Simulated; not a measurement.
# Zr2SF: a trial structure relaxed, part 2 of 3

The task: take a trial cell of Zr2SF to zero force and stress.

DFT PBE, scalar-relativistic, plane waves, PAW. Earlier steps stand in the parts before.

**3. Coarse relaxation**

Contents of input.yaml:

```yaml
crystal:
  lattice:
    - [4.3078797, 0.0, 0.0]
    - [0.0, 4.3078797, 0.0]
    - [0.0, 0.0, 3.04613095]
  atoms:
    - { symbol: Zr, position: [0.0, 0.5, 0.0] }
    - { symbol: Zr, position: [0.5, 0.0, 0.0] }
    - { symbol: S, position: [0.5, 0.5, 0.5] }
    - { symbol: F, position: [0.0, 0.0, 0.5] }
basis:
  ecutwfc: 420
kpoints:
  mp_grid: { grid: [4, 4, 6] }
hamiltonian:
  xc: pbe
scf:
  occupations: { method: gaussian, width: 0.1 }
  lower_state_search: "off"
output:
  forces: true
  stress: true
  eigenvalues: true
relax:
  adjacent_minimum: "off"
  f_tol: 0.04
  max_steps: 70
  cell: { stress_tol: 0.4 }
```

Started as:

```sh
$ dft run input.yaml --threads 1 --pin off --max-ram 2048MiB --backend cpu --events-out ev --progress --plain --runs-dir out
```

Log:

```text
Warning: RAYON_NUM_THREADS=1 ignored (pool sized by the plan → 1); use --threads N
Engine: dft, aarch64-unknown-linux-gnu
Pseudopotentials: kind: paw
Pseudopotential: Zr, paw, valence charge 12, recommended cutoff 420 eV (normal), Zr.paw
Pseudopotential: S, paw, valence charge 6, recommended cutoff 420 eV (normal), S.paw
Pseudopotential: F, paw, valence charge 7, recommended cutoff 420 eV (normal), F.paw
Functional definition: PBE
  parameter kappa = 0.804
  parameter beta = 0.06672455060314922
  exchange = pbe_x(kappa = kappa, mu = beta*pi^2/3)
  correlation = pbe_c(beta = beta)
Crystal: 4 atoms, lattice volume = 56.530 Å³
Basis set: ecut = 420 eV, 1067 PW (Γ), exchange–correlation on 60×60×48 points (8 copies of the dense FFT grid, shifted against one another)
Bands: 23, of which v1, the nominal top of the filled ones, is band 19 counted from 1 (18 counted from 0)
Symmetry: 16 space group operations
Space group: P4/mmm (ITA 123), of the structure as read, at distance tolerance 3.8e-5 Å
k-points: 24 of 96
Non-local potential: Zr, projectors of the file, l = 0: 3, l = 1: 2, l = 2: 2, l = 3: 2
Non-local potential: S, projectors of the file, l = 0: 2, l = 1: 2, l = 2: 2
Non-local potential: F, projectors of the file, l = 0: 2, l = 1: 2, l = 2: 1
PAW form: soft (Blöchl's): semilocal exchange-correlation on the pseudo side does not see the compensation charge
PAW one-centre angular grid: Zr, 590 points (default); XC on 64 Gauss nodes
PAW one-centre angular grid: S, 110 points (default); XC on 64 Gauss nodes
PAW one-centre angular grid: F, 110 points (default); XC on 64 Gauss nodes
Initial density: superposition of atomic densities (neutral atoms: chi_scale 0, normalization atom), corrected by the library's trained network
Initial wavefunctions: pseudopotential atomic-orbital guess
Functional: x = pbe(κ = 0.804, μ = 0.2195149727645171), c = pbe(β = 0.06672455060314922)
SCF iter   1: F=—  HF=-10080.119961 eV  |F-HF|=—  |Δ(HF+E_count)|=         —  Δρ=1.14e-2  dr2=8.44e-2  ethr=1.77e-3  ⟨swp⟩=5.0  Hψ=2418  notcnv=0
preconditioner: auto → Kerker (q_TF=auto, 2.542 Å⁻¹)  [metal: Δε(μ)=0.044 eV  Ē_g=16.784 eV  σ=0.100 eV  W_gap=0.24  n_scr=18 (ndim 8)  ℏωp=28.4 eV  f_vac=0.000  D(μ)=2.60/eV (n_scr^D=18)]
SCF iter   2: F=—  HF=-10080.104899 eV  |F-HF|=—  |Δ(HF+E_count)|=   1.51e-2  Δρ=6.50e-3  dr2=2.71e-2  ethr=2.28e-4  ⟨swp⟩=1.0  Hψ=745  notcnv=0
preconditioner: auto → Resta (q_TF=auto, 2.542 Å⁻¹)  ε∞=3.9  [insulator: Δε(μ)=0.124 eV  Ē_g=16.779 eV  σ=0.100 eV  W_gap=0.52  n_scr=18 (ndim 8)  ℏωp=28.4 eV  f_vac=0.000  D(μ)=2.89/eV (n_scr^D=30)  ε∞_Penn≈3.9]
SCF iter   3: F=—  HF=-10080.099578 eV  |F-HF|=—  |Δ(HF+E_count)|=   5.32e-3  Δρ=1.46e-3  dr2=1.19e-3  ethr=7.33e-5  ⟨swp⟩=2.6  Hψ=876  notcnv=0
SCF iter   4: F=—  HF=-10080.099512 eV  |F-HF|=—  |Δ(HF+E_count)|=   6.58e-5  Δρ=4.88e-4  dr2=7.87e-5  ethr=3.22e-6  ⟨swp⟩=2.1  Hψ=709  notcnv=0
SCF iter   5: F=—  HF=-10080.099593 eV  |F-HF|=—  |Δ(HF+E_count)|=   8.12e-5  Δρ=7.92e-5  dr2=2.42e-6  ethr=2.13e-7  ⟨swp⟩=2.1  Hψ=779  notcnv=0
SCF iter   6: F=-10080.099594 eV  HF=-10080.099594 eV  |F-HF|=1.79e-8  |Δ(HF+E_count)|=   6.45e-7  Δρ=1.45e-5  dr2=7.82e-8  ethr=2.70e-10  ⟨swp⟩=4.0  Hψ=2502  notcnv=0
SCF 1 converged in 6 iterations: F = -10080.099594 eV  dr2 = 7.82e-8
relax step   1: F+E_penalty+E_count = -10080.09959414 eV  Δ(F+E_penalty+E_count) = +0.000e0 eV  max|allowed force component| = 2.209e-29 eV/Å  Δτ_max = 0.0000 Å  P = +16.927 GPa  Ω = 56.530 Å³  (6 SCF iters, dr2 threshold 1.00e-7 eV, accepted)
Crystal: 4 atoms, lattice volume = 63.485 Å³
Basis set: ecut = 420 eV, 1243 PW (Γ), exchange–correlation on 60×60×48 points (8 copies of the dense FFT grid, shifted against one another)
Initial density: handed on by an earlier stage of this run
Initial wavefunctions: those handed on with the density
iter 1 solved again at ethr=2.58e-3 eV; its pass at ethr=3.10e-3 eV (dr2=9.55e-1 eV) is discarded
SCF iter   1: F=—  HF=-10080.647974 eV  |F-HF|=—  |Δ(HF+E_count)|=         —  Δρ=2.94e-2  dr2=9.56e-1  ethr=2.58e-3  ⟨swp⟩=1.0  Hψ=3160  notcnv=0
preconditioner: auto → Kerker (q_TF=auto, 2.494 Å⁻¹)  [metal: Δε(μ)=0.064 eV  Ē_g=7.527 eV  σ=0.100 eV  W_gap=0.33  n_scr=18 (ndim 8)  ℏωp=20.3 eV  f_vac=0.000  D(μ)=1.66/eV (n_scr^D=10)]
SCF iter   2: F=—  HF=-10080.459490 eV  |F-HF|=—  |Δ(HF+E_count)|=   1.88e-1  Δρ=1.33e-2  dr2=1.73e-1  ethr=2.58e-3  ⟨swp⟩=2.1  Hψ=836  notcnv=0
SCF iter   3: F=—  HF=-10080.419073 eV  |F-HF|=—  |Δ(HF+E_count)|=   4.04e-2  Δρ=6.67e-3  dr2=6.68e-2  ethr=4.67e-4  ⟨swp⟩=1.1  Hψ=731  notcnv=0  defer=1
SCF iter   4: F=—  HF=-10080.396999 eV  |F-HF|=—  |Δ(HF+E_count)|=   2.21e-2  Δρ=1.74e-3  dr2=1.30e-3  ethr=1.81e-4  ⟨swp⟩=2.3  Hψ=806  notcnv=0  defer=1
SCF iter   5: F=—  HF=-10080.397279 eV  |F-HF|=—  |Δ(HF+E_count)|=   2.80e-4  Δρ=2.83e-4  dr2=2.53e-5  ethr=3.52e-6  ⟨swp⟩=2.3  Hψ=975  notcnv=0  defer=1
SCF iter   6: F=—  HF=-10080.397542 eV  |F-HF|=—  |Δ(HF+E_count)|=   2.63e-4  Δρ=4.68e-5  dr2=9.58e-7  ethr=6.83e-8  ⟨swp⟩=2.1  Hψ=761  notcnv=0  defer=1
SCF iter   7: F=-10080.397543 eV  HF=-10080.397543 eV  |F-HF|=4.33e-9  |Δ(HF+E_count)|=   6.67e-7  Δρ=9.39e-6  dr2=3.99e-8  ethr=1.08e-9  ⟨swp⟩=5.9  Hψ=2498  notcnv=0
SCF 2 converged in 7 iterations: F = -10080.397543 eV  dr2 = 3.99e-8
relax step   2: F+E_penalty+E_count = -10080.39754283 eV  Δ(F+E_penalty+E_count) = -2.979e-1 eV  max|allowed force component| = 2.317e-29 eV/Å  Δτ_max = 0.0000 Å  P = -1.401 GPa  Ω = 63.485 Å³  energy of the carried Pulay correction = -9.952e-3 eV  (7 SCF iters, dr2 threshold 4.00e-7 eV, accepted)
Crystal: 4 atoms, lattice volume = 62.821 Å³
Basis set: ecut = 420 eV, 1227 PW (Γ), exchange–correlation on 60×60×48 points (8 copies of the dense FFT grid, shifted against one another)
iter 1 solved again at ethr=4.27e-5 eV; its pass at ethr=3.10e-3 eV (dr2=1.58e-2 eV) is discarded
SCF iter   1: F=—  HF=-10080.405072 eV  |F-HF|=—  |Δ(HF+E_count)|=         —  Δρ=4.05e-3  dr2=1.52e-2  ethr=4.27e-5  ⟨swp⟩=1.1  Hψ=3060  notcnv=0
preconditioner: auto → Kerker (q_TF=auto, 2.498 Å⁻¹)  [metal: Δε(μ)=0.082 eV  Ē_g=7.247 eV  σ=0.100 eV  W_gap=0.43  n_scr=18 (ndim 8)  ℏωp=20.4 eV  f_vac=0.000  D(μ)=4.61/eV (n_scr^D=46)]
SCF iter   2: F=—  HF=-10080.402272 eV  |F-HF|=—  |Δ(HF+E_count)|=   2.80e-3  Δρ=2.22e-3  dr2=5.23e-3  ethr=4.12e-5  ⟨swp⟩=1.2  Hψ=556  notcnv=0
SCF iter   3: F=—  HF=-10080.400659 eV  |F-HF|=—  |Δ(HF+E_count)|=   1.61e-3  Δρ=6.48e-4  dr2=3.46e-4  ethr=1.41e-5  ⟨swp⟩=2.2  Hψ=773  notcnv=0
SCF iter   4: F=—  HF=-10080.400771 eV  |F-HF|=—  |Δ(HF+E_count)|=   1.12e-4  Δρ=2.15e-4  dr2=2.23e-5  ethr=9.34e-7  ⟨swp⟩=2.1  Hψ=730  notcnv=0
SCF iter   5: F=—  HF=-10080.400775 eV  |F-HF|=—  |Δ(HF+E_count)|=   3.49e-6  Δρ=3.46e-5  dr2=6.78e-7  ethr=6.04e-8  ⟨swp⟩=2.2  Hψ=932  notcnv=0
SCF iter   6: F=-10080.400775 eV  HF=-10080.400775 eV  |F-HF|=2.59e-9  |Δ(HF+E_count)|=   2.26e-7  Δρ=8.39e-6  dr2=3.95e-8  ethr=1.08e-9  ⟨swp⟩=5.0  Hψ=2114  notcnv=0
SCF 3 converged in 6 iterations: F = -10080.400775 eV  dr2 = 3.95e-8
relax step   3: F+E_penalty+E_count = -10080.40077481 eV  Δ(F+E_penalty+E_count) = -3.232e-3 eV  max|allowed force component| = 2.160e-29 eV/Å  Δτ_max = 0.0000 Å  P = +0.011 GPa  Ω = 62.821 Å³  energy of the carried Pulay correction = -9.007e-3 eV  (6 SCF iters, dr2 threshold 4.00e-7 eV, accepted)
Crystal: 4 atoms, lattice volume = 62.844 Å³
iter 1 solved again at ethr=9.16e-6 eV; its pass at ethr=3.10e-3 eV (dr2=3.39e-3 eV) is discarded
SCF iter   1: F=—  HF=-10080.403822 eV  |F-HF|=—  |Δ(HF+E_count)|=         —  Δρ=1.86e-3  dr2=3.42e-3  ethr=9.16e-6  ⟨swp⟩=1.4  Hψ=3077  notcnv=0
preconditioner: auto → Kerker (q_TF=auto, 2.498 Å⁻¹)  [metal: Δε(μ)=0.068 eV  Ē_g=7.260 eV  σ=0.100 eV  W_gap=0.33  n_scr=18 (ndim 8)  ℏωp=20.4 eV  f_vac=0.000  D(μ)=4.60/eV (n_scr^D=46)]
SCF iter   2: F=—  HF=-10080.403221 eV  |F-HF|=—  |Δ(HF+E_count)|=   6.01e-4  Δρ=1.12e-3  dr2=1.43e-3  ethr=9.16e-6  ⟨swp⟩=1.0  Hψ=552  notcnv=0
SCF iter   3: F=—  HF=-10080.402758 eV  |F-HF|=—  |Δ(HF+E_count)|=   4.63e-4  Δρ=2.09e-4  dr2=3.46e-5  ethr=3.87e-6  ⟨swp⟩=2.6  Hψ=865  notcnv=0
SCF iter   4: F=—  HF=-10080.402967 eV  |F-HF|=—  |Δ(HF+E_count)|=   2.09e-4  Δρ=8.64e-5  dr2=2.41e-6  ethr=9.36e-8  ⟨swp⟩=2.1  Hψ=720  notcnv=0
iter 5 did not close the SCF: its close was put off for the readings that it lacked (scf_convergence_deferred on its scf_iter line)
SCF iter   5: F=-10080.402967 eV  HF=-10080.402967 eV  |F-HF|=1.19e-7  |Δ(HF+E_count)|=   5.84e-8  Δρ=2.18e-5  dr2=2.61e-7  ethr=6.52e-9  ⟨swp⟩=2.0  Hψ=753  notcnv=0
SCF iter   6: F=-10080.402967 eV  HF=-10080.402967 eV  |F-HF|=2.27e-9  |Δ(HF+E_count)|=   1.39e-8  Δρ=5.05e-6  dr2=1.04e-8  ethr=7.04e-10  ⟨swp⟩=2.2  Hψ=1853  notcnv=0
SCF 4 converged in 6 iterations: F = -10080.402967 eV  dr2 = 1.04e-8
relax step   4: F+E_penalty+E_count = -10080.40296697 eV  Δ(F+E_penalty+E_count) = -2.192e-3 eV  max|allowed force component| = 1.805e-29 eV/Å  Δτ_max = 0.0000 Å  P = -0.077 GPa  Ω = 62.844 Å³  energy of the carried Pulay correction = -9.060e-3 eV  (6 SCF iters, dr2 threshold 4.00e-7 eV, accepted)
Initial wavefunctions: pseudopotential atomic-orbital guess (no wavefunctions were taken with the density)
iter 1 solved again at ethr=3.14e-7 eV; its pass at ethr=3.10e-3 eV (dr2=1.16e-4 eV) is discarded
SCF iter   1: F=—  HF=-10080.420493 eV  |F-HF|=—  |Δ(HF+E_count)|=         —  Δρ=1.01e-3  dr2=1.03e-4  ethr=3.14e-7  ⟨swp⟩=2.8  Hψ=3702  notcnv=0
preconditioner: auto → Kerker (q_TF=auto, 2.498 Å⁻¹)  [metal: Δε(μ)=0.013 eV  Ē_g=7.274 eV  σ=0.100 eV  W_gap=0.07  n_scr=18 (ndim 8)  ℏωp=20.4 eV  f_vac=0.000  D(μ)=4.53/eV (n_scr^D=46)]
SCF iter   2: F=—  HF=-10080.420580 eV  |F-HF|=—  |Δ(HF+E_count)|=   8.72e-5  Δρ=4.30e-4  dr2=1.64e-5  ethr=2.79e-7  ⟨swp⟩=2.0  Hψ=725  notcnv=0
SCF iter   3: F=—  HF=-10080.420838 eV  |F-HF|=—  |Δ(HF+E_count)|=   2.58e-4  Δρ=1.19e-4  dr2=2.13e-6  ethr=4.43e-8  ⟨swp⟩=2.0  Hψ=690  notcnv=0
SCF iter   4: F=—  HF=-10080.420837 eV  |F-HF|=—  |Δ(HF+E_count)|=   4.18e-7  Δρ=6.03e-6  dr2=3.27e-8  ethr=5.76e-9  ⟨swp⟩=2.0  Hψ=716  notcnv=0
iter 5 did not close the SCF: its close was put off for the readings that it lacked (scf_convergence_deferred on its scf_iter line)
SCF iter   5: F=-10080.420837 eV  HF=-10080.420837 eV  |F-HF|=1.16e-9  |Δ(HF+E_count)|=   5.10e-9  Δρ=1.52e-6  dr2=2.20e-9  ethr=8.83e-11  ⟨swp⟩=2.1  Hψ=683  notcnv=0
SCF iter   6: F=-10080.420837 eV  HF=-10080.420837 eV  |F-HF|=5.46e-12  |Δ(HF+E_count)|=  2.53e-10  Δρ=2.61e-7  dr2=2.58e-11  ethr=5.96e-12  ⟨swp⟩=2.5  Hψ=1865  notcnv=0
SCF 5 converged in 6 iterations: F = -10080.420837 eV  dr2 = 2.58e-11
relax step   5: F+E_penalty+E_count = -10080.42083748 eV  Δ(F+E_penalty+E_count) = -1.787e-2 eV  max|allowed force component| = 1.400e-29 eV/Å  Δτ_max = 0.0000 Å  P = +0.401 GPa  Ω = 62.844 Å³  stress off target by 4.45e-1 GPa  SCF on the basis re-selected at this cell (its energy is not comparable with the rows above)  (6 SCF iters)
basis re-selected at this cell: Δ(F+E_penalty+E_count) = -1.787e-2 eV, ΔP = +0.478 GPa vs the last step (what re-selecting the basis moved, of the pressure what is left beyond the Pulay correction that the steps carried, after the strain that the cell walked since its last selection, with what the two solves' SCF thresholds leave and, on support functions, any second-order correction that the steps lacked; it is no measure of the basis error at this ecutwfc). This SCF's stress stands 4.45e-1 GPa from its target on what of the cell is left free (relax.cell.stress_tol is 4.00e-1 GPa) and its largest allowed force component is 1.40e-29 eV/Å (relax.f_tol is 4.00e-2 eV/Å): not within both, so this SCF does not close the relaxation
Crystal: 4 atoms, lattice volume = 63.042 Å³
iter 1 solved again at ethr=2.00e-6 eV; its pass at ethr=3.10e-3 eV (dr2=7.41e-4 eV) is discarded
SCF iter   1: F=—  HF=-10080.420789 eV  |F-HF|=—  |Δ(HF+E_count)|=         —  Δρ=8.54e-4  dr2=7.62e-4  ethr=2.00e-6  ⟨swp⟩=1.0  Hψ=2523  notcnv=0
preconditioner: auto → Kerker (q_TF=auto, 2.496 Å⁻¹)  [metal: Δε(μ)=0.012 eV  Ē_g=7.264 eV  σ=0.100 eV  W_gap=0.07  n_scr=18 (ndim 8)  ℏωp=20.4 eV  f_vac=0.000  D(μ)=4.56/eV (n_scr^D=46)]
SCF iter   2: F=—  HF=-10080.420667 eV  |F-HF|=—  |Δ(HF+E_count)|=   1.22e-4  Δρ=3.15e-4  dr2=1.90e-4  ethr=2.00e-6  ⟨swp⟩=1.8  Hψ=595  notcnv=0
SCF iter   3: F=—  HF=-10080.420837 eV  |F-HF|=—  |Δ(HF+E_count)|=   1.70e-4  Δρ=1.31e-4  dr2=3.21e-5  ethr=5.14e-7  ⟨swp⟩=1.3  Hψ=559  notcnv=0
SCF iter   4: F=—  HF=-10080.420827 eV  |F-HF|=—  |Δ(HF+E_count)|=   9.55e-6  Δρ=4.06e-5  dr2=6.08e-7  ethr=8.69e-8  ⟨swp⟩=2.0  Hψ=715  notcnv=0
iter 5 did not close the SCF: its close was put off for the readings that it lacked (scf_convergence_deferred on its scf_iter line)
SCF iter   5: F=-10080.420827 eV  HF=-10080.420827 eV  |F-HF|=4.42e-9  |Δ(HF+E_count)|=   1.60e-7  Δρ=4.71e-6  dr2=7.83e-9  ethr=1.64e-9  ⟨swp⟩=2.2  Hψ=800  notcnv=0
SCF iter   6: F=-10080.420827 eV  HF=-10080.420827 eV  |F-HF|=8.37e-11  |Δ(HF+E_count)|=   6.03e-9  Δρ=7.52e-7  dr2=2.45e-10  ethr=2.12e-11  ⟨swp⟩=2.0  Hψ=1621  notcnv=0
SCF 6 converged in 6 iterations: F = -10080.420827 eV  dr2 = 2.45e-10
relax step   6: F+E_penalty+E_count = -10080.42082729 eV  Δ(F+E_penalty+E_count) = +1.019e-5 eV  max|allowed force component| = 4.043e-30 eV/Å  Δτ_max = 0.0000 Å  P = +0.011 GPa  Ω = 63.042 Å³  energy of the carried Pulay correction = -2.706e-4 eV  (6 SCF iters, dr2 threshold 4.00e-7 eV, accepted)
iter 1 solved again at ethr=6.36e-8 eV; its pass at ethr=3.10e-3 eV (dr2=2.35e-5 eV) is discarded
SCF iter   1: F=—  HF=-10080.420787 eV  |F-HF|=—  |Δ(HF+E_count)|=         —  Δρ=1.52e-5  dr2=1.63e-8  ethr=6.36e-8  ⟨swp⟩=3.1  Hψ=4033  notcnv=0
preconditioner: auto → Kerker (q_TF=auto, 2.496 Å⁻¹)  [metal: Δε(μ)=0.017 eV  Ē_g=7.257 eV  σ=0.100 eV  W_gap=0.10  n_scr=18 (ndim 8)  ℏωp=20.4 eV  f_vac=0.000  D(μ)=4.57/eV (n_scr^D=46)]
SCF iter   2: F=—  HF=-10080.421009 eV  |F-HF|=—  |Δ(HF+E_count)|=   2.22e-4  Δρ=7.47e-6  dr2=3.74e-9  ethr=4.41e-11  ⟨swp⟩=2.0  Hψ=973  notcnv=0
iter 3 did not close the SCF: its close was put off for the readings that it lacked (scf_convergence_deferred on its scf_iter line)
SCF iter   3: F=-10080.421009 eV  HF=-10080.421009 eV  |F-HF|=8.82e-10  |Δ(HF+E_count)|=   4.84e-8  Δρ=1.25e-6  dr2=3.07e-10  ethr=1.01e-11  ⟨swp⟩=2.0  Hψ=746  notcnv=0
iter 4 did not close the SCF: its close was put off for the readings that it lacked (scf_convergence_deferred on its scf_iter line)
SCF iter   4: F=-10080.421009 eV  HF=-10080.421009 eV  |F-HF|=9.09e-12  |Δ(HF+E_count)|=   1.03e-9  Δρ=2.27e-7  dr2=1.30e-11  ethr=1.00e-12  ⟨swp⟩=2.0  Hψ=690  notcnv=0
iter 5 did not close the SCF: its close was put off for the readings that it lacked (scf_convergence_deferred on its scf_iter line)
SCF iter   5: F=-10080.421009 eV  HF=-10080.421009 eV  |F-HF|=1.82e-12  |Δ(HF+E_count)|=  5.46e-12  Δρ=5.14e-8  dr2=2.09e-12  ethr=1.00e-12  ⟨swp⟩=1.0  Hψ=552  notcnv=0
iter 6 did not close the SCF: its close was put off for the readings that it lacked (scf_convergence_deferred on its scf_iter line)
SCF iter   6: F=-10080.421009 eV  HF=-10080.421009 eV  |F-HF|=0.00e0  |Δ(HF+E_count)|=  3.64e-12  Δρ=1.07e-8  dr2=1.12e-13  ethr=1.00e-12  ⟨swp⟩=1.0  Hψ=552  notcnv=0
SCF iter   7: F=-10080.421009 eV  HF=-10080.421009 eV  |F-HF|=1.82e-12  |Δ(HF+E_count)|=  3.64e-12  Δρ=3.32e-9  dr2=4.00e-15  ethr=1.00e-12  ⟨swp⟩=1.0  Hψ=1211  notcnv=0
SCF 7 converged in 7 iterations: F = -10080.421009 eV  dr2 = 4.00e-15
relax step   7: F+E_penalty+E_count = -10080.42100919 eV  Δ(F+E_penalty+E_count) = -1.819e-4 eV  max|allowed force component| = 5.423e-30 eV/Å  Δτ_max = 0.0000 Å  P = +0.012 GPa  Ω = 63.042 Å³  stress off target by 1.50e-2 GPa  SCF on the basis re-selected at this cell (its energy is not comparable with the rows above)  (7 SCF iters)
basis re-selected at this cell: Δ(F+E_penalty+E_count) = -1.819e-4 eV, ΔP = +0.002 GPa vs the last step (what re-selecting the basis moved, of the pressure what is left beyond the Pulay correction that the steps carried, after the strain that the cell walked since its last selection, with what the two solves' SCF thresholds leave and, on support functions, any second-order correction that the steps lacked; it is no measure of the basis error at this ecutwfc). This SCF's stress stands 1.50e-2 GPa from its target on what of the cell is left free (relax.cell.stress_tol is 4.00e-1 GPa) and its largest allowed force component is 5.42e-30 eV/Å (relax.f_tol is 4.00e-2 eV/Å): within both
SCF converged after 7 iterations
Free energy (F): -10080.421009 eV
Harris-Foulkes:  -10080.421009 eV  (|F-HF|=1.82e-12)
Internal energy: -10080.398163 eV  (E = F + TS)
E sigma→0 (E₀):  -10080.409586 eV
Entropy (-TS):   -0.022847 eV (-5.712 meV/atom)
Fermi energy:    14.945460 eV
--- Per-component energies (eV) ---
  E_band       = -139.584088
  E_kinetic    = 986.036562
  E_local      = -1692.178708  (includes V_loc(G=0)·N_el)
  E_nonlocal   = 262.937599
  E_hartree    = 555.329301
  E_xc         = -502.783342
  E_vxc        = -575.294015  (∫ρ·V_xc dr)
  E_paw        = -6708.950549  (= ΣΔE_a)
  E_vpaw       = -231.746207  (= ΣTr[D̂ρ^β])
  E_aug_tail   = 0.002079  (compensation charges beyond the density's cutoff)
  E_ewald      = -2980.791106
  E_smearing   = -0.022847  (= −TS)
  E_closure    = -0.000000  (closes the sum)
  Σ components = -10080.421009   (vs F -10080.421009, Δ=0.00e0)
--- Forces (eV/Å), atoms counted from 1 ---
  atom   1  Zr     0.00000000     0.00000000     0.00000000
  atom   2  Zr    -0.00000000    -0.00000000     0.00000000
  atom   3  S      0.00000000    -0.00000000     0.00000000
  atom   4  F      0.00000000     0.00000000     0.00000000
  max |Σ_I F_I| component: 3.55e-30 eV/Å
--- Stress (GPa, compression-positive) ---
        0.010939       0.000000       0.000000
        0.000000       0.010939       0.000000
        0.000000       0.000000       0.015013
  P = ⅓ Tr σ = 0.0123 GPa (0.123 kbar)
--- Band table (eV; the first three rows and the last of 24) ---
  k-point 0: bands = ["-34.6075", "-34.4790", "-12.9490", "-12.9490", "-12.4408", "-12.3654", "-12.3654", "-12.3066", "-10.5389", "-0.5878", "7.6055", "7.6055", "8.2672", "10.4921", "10.4921", "12.1450", "12.1606", "12.2948", "13.0077", "13.0193", "15.4844", "15.4844", "16.9178"]
  k-point 1: bands = ["-34.5949", "-34.4676", "-12.9273", "-12.9273", "-12.6308", "-12.4337", "-12.3517", "-12.3517", "-10.4643", "-0.2838", "7.4317", "7.4317", "7.7469", "9.9848", "10.1395", "10.1395", "12.4963", "13.5944", "13.7968", "13.9319", "16.1159", "16.1159", "17.7388"]
  k-point 2: bands = ["-34.5697", "-34.4447", "-12.9747", "-12.8836", "-12.8836", "-12.6802", "-12.3242", "-12.3242", "-10.3399", "0.4408", "6.9001", "7.0678", "7.0678", "7.7694", "9.6194", "9.6194", "12.9633", "14.8047", "16.1819", "16.4048", "16.8863", "16.8863", "18.0725"]
  k-point 23: bands = ["-34.4939", "-34.4939", "-13.0043", "-12.9301", "-12.9040", "-12.9040", "-12.2557", "-12.2441", "-10.4557", "0.2470", "7.4065", "7.5822", "7.5822", "8.7619", "10.7897", "10.7897", "12.8186", "12.8186", "13.3639", "15.3225", "15.9146", "15.9146", "16.5446"]
--- Relaxed structure (5 steps of the walk, 5 accepted, 2 SCFs on fresh bases) ---
  F+E_penalty+E_count = -10080.42100919 eV   max|allowed force component| = 5.423e-30 eV/Å   (the final SCF, on the basis selected at the relaxed cell)
  cell:  # Å, volume = 63.0422 Å³
    - [4.431825347255725, 1.8915603611626272e-34, 0.0]
    - [1.8915603611626272e-34, 4.431825347255725, 0.0]
    - [0.0, 0.0, 3.2097132009272378]
  atoms:
    - { symbol: Zr, position: [-6.199623367078323e-36, 0.5, 0.0] }
    - { symbol: Zr, position: [0.5, 7.640380910131783e-37, 0.0] }
    - { symbol: S, position: [0.5, 0.5, 0.4999999999999999] }
    - { symbol: F, position: [8.207952063455812e-36, 1.200631285877845e-36, 0.4999999999999999] }
```

It took 17 s on 1 thread of Arm Neoverse V1, shared host; peak memory 0.34 GiB.

Step by step:

```
step  E - E(step 1) (eV/cell)  largest force component (eV/Å)  pressure (GPa)  volume (Å³)
   1                   0.0000                          0.0000           16.93        56.53
   2                  -0.2979                          0.0000           -1.40        63.48
   3                  -0.3012                          0.0000            0.01        62.82
   4                  -0.3034                          0.0000           -0.08        62.84
   5                  -0.3212                          0.0000            0.40        62.84
   6                  -0.3212                          0.0000            0.01        63.04
   7                  -0.3214                          0.0000            0.01        63.04
```

Step 1 is the start. Steps 5, 7 each repeat the geometry before them on a plane-wave basis chosen anew, so the energy can jump there without any move.

|  | before | after | change |
| --- | --- | --- | --- |
| a (Å) | 4.308 | 4.432 | +2.9 % |
| b (Å) | 4.308 | 4.432 | +2.9 % |
| c (Å) | 3.046 | 3.210 | +5.4 % |
| volume (Å³/atom) | 14.13 | 15.76 | +11.5 % |
| shortest distance (Å) | 2.638 | 2.736 | +3.7 % |
| space group (0.01 Å) | P4/mmm | P4/mmm | same |

The run keeps the 16 symmetry operations of the start, so it could not have lowered the symmetry.

(Part 2 of 3 ends here.)
